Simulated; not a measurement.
# KSr3Mg: a trial structure relaxed

The task: take a trial cell of KSr3Mg to zero force and stress.

Computed with an electronic-structure code (DFT PBE, scalar-relativistic, plane waves, PAW, unless a step's input says otherwise).

**1. The starting structure**

The structure is cubic, space group Pm-3m (No. 221). Conventional cell: a = 5.605 Å, b = 5.605 Å, c = 5.605 Å, α = 90.00°, β = 90.00°, γ = 90.00°. K (site symmetry m-3m) is surrounded by 12 Sr at 3.96 Å. Sr (site symmetry 4/mmm) has 2 Mg at 2.80 Å as nearest neighbours. Mg (site symmetry m-3m) has 6 Sr at 2.80 Å as nearest neighbours.

As a file:

```cif
data_structure
_symmetry_space_group_name_H-M 'Pm-3m'
_symmetry_Int_Tables_number 221
_cell_length_a 5.6048
_cell_length_b 5.6048
_cell_length_c 5.6048
_cell_angle_alpha 90.000
_cell_angle_beta 90.000
_cell_angle_gamma 90.000
_cell_volume 176.07
loop_
_atom_site_label
_atom_site_type_symbol
_atom_site_symmetry_multiplicity
_atom_site_Wyckoff_symbol
_atom_site_fract_x
_atom_site_fract_y
_atom_site_fract_z
_atom_site_occupancy
K1 K 1 a 0.00000 0.00000 0.00000 1
Sr1 Sr 3 c 0.00000 0.50000 0.50000 1
Mg1 Mg 1 b 0.50000 0.50000 0.50000 1
```

A structure generator made this guess: random cell by space group and Wyckoff sites (Pm-3m, No. 221). Lengths come from tabulated atomic sizes and are only a guess.

**2. A first look at the guess**

The input, input.yaml:

```yaml
crystal:
  lattice:
    - [5.60480888, 0.0, 0.0]
    - [0.0, 5.60480888, 0.0]
    - [0.0, 0.0, 5.60480888]
  atoms:
    - { symbol: K, position: [0.0, 0.0, 0.0] }
    - { symbol: Sr, position: [0.0, 0.5, 0.5] }
    - { symbol: Sr, position: [0.5, 0.0, 0.5] }
    - { symbol: Sr, position: [0.5, 0.5, 0.0] }
    - { symbol: Mg, position: [0.5, 0.5, 0.5] }
basis:
  ecutwfc: 420
kpoints:
  mp_grid: { grid: [4, 4, 4] }
hamiltonian:
  xc: pbe
scf:
  occupations: { method: gaussian, width: 0.1 }
  lower_state_search: "off"
output:
  forces: true
  stress: true
  eigenvalues: true
```

Run with:

```console
> dft run input.yaml --threads 1 --pin off --max-ram 2560MiB --backend cpu --events-out ev --progress --plain --runs-dir out
```

Output (excerpt; [...] marks lines left out):

```text
[...]
SCF converged after 8 iterations
Free energy (F): -14090.126620 eV
[...]
E sigma→0 (E₀):  -14090.109188 eV
Entropy (-TS):   -0.034865 eV (-6.973 meV/atom)
Fermi energy:    7.070528 eV
[...]
--- Forces (eV/Å), atoms counted from 1 ---
  atom   1  K     -0.00000000    -0.00000000     0.00000000
  atom   2  Sr    -0.00000000     0.00000000     0.00000000
  atom   3  Sr    -0.00000000     0.00000000    -0.00000000
  atom   4  Sr     0.00000000    -0.00000000     0.00000000
  atom   5  Mg     0.00000000     0.00000000     0.00000000
[...]
--- Stress (GPa, compression-positive) ---
       12.582988      -0.000000       0.000000
       -0.000000      12.582988      -0.000000
       -0.000000       0.000000      12.582988
  P = ⅓ Tr σ = 12.5830 GPa (125.830 kbar)
--- Band table (eV; the first three rows and the last of 10) ---
[...]
```

It took 3.7 s on 1 thread of Arm Neoverse V1, shared host; peak memory 0.38 GiB.

From the probe: pressure 12.6 GPa, largest force 0.00 eV/Å, gap on this mesh none (metal). A guess like this is first relaxed loosely on the coarse mesh.

(Continued in part 2 of 3.)
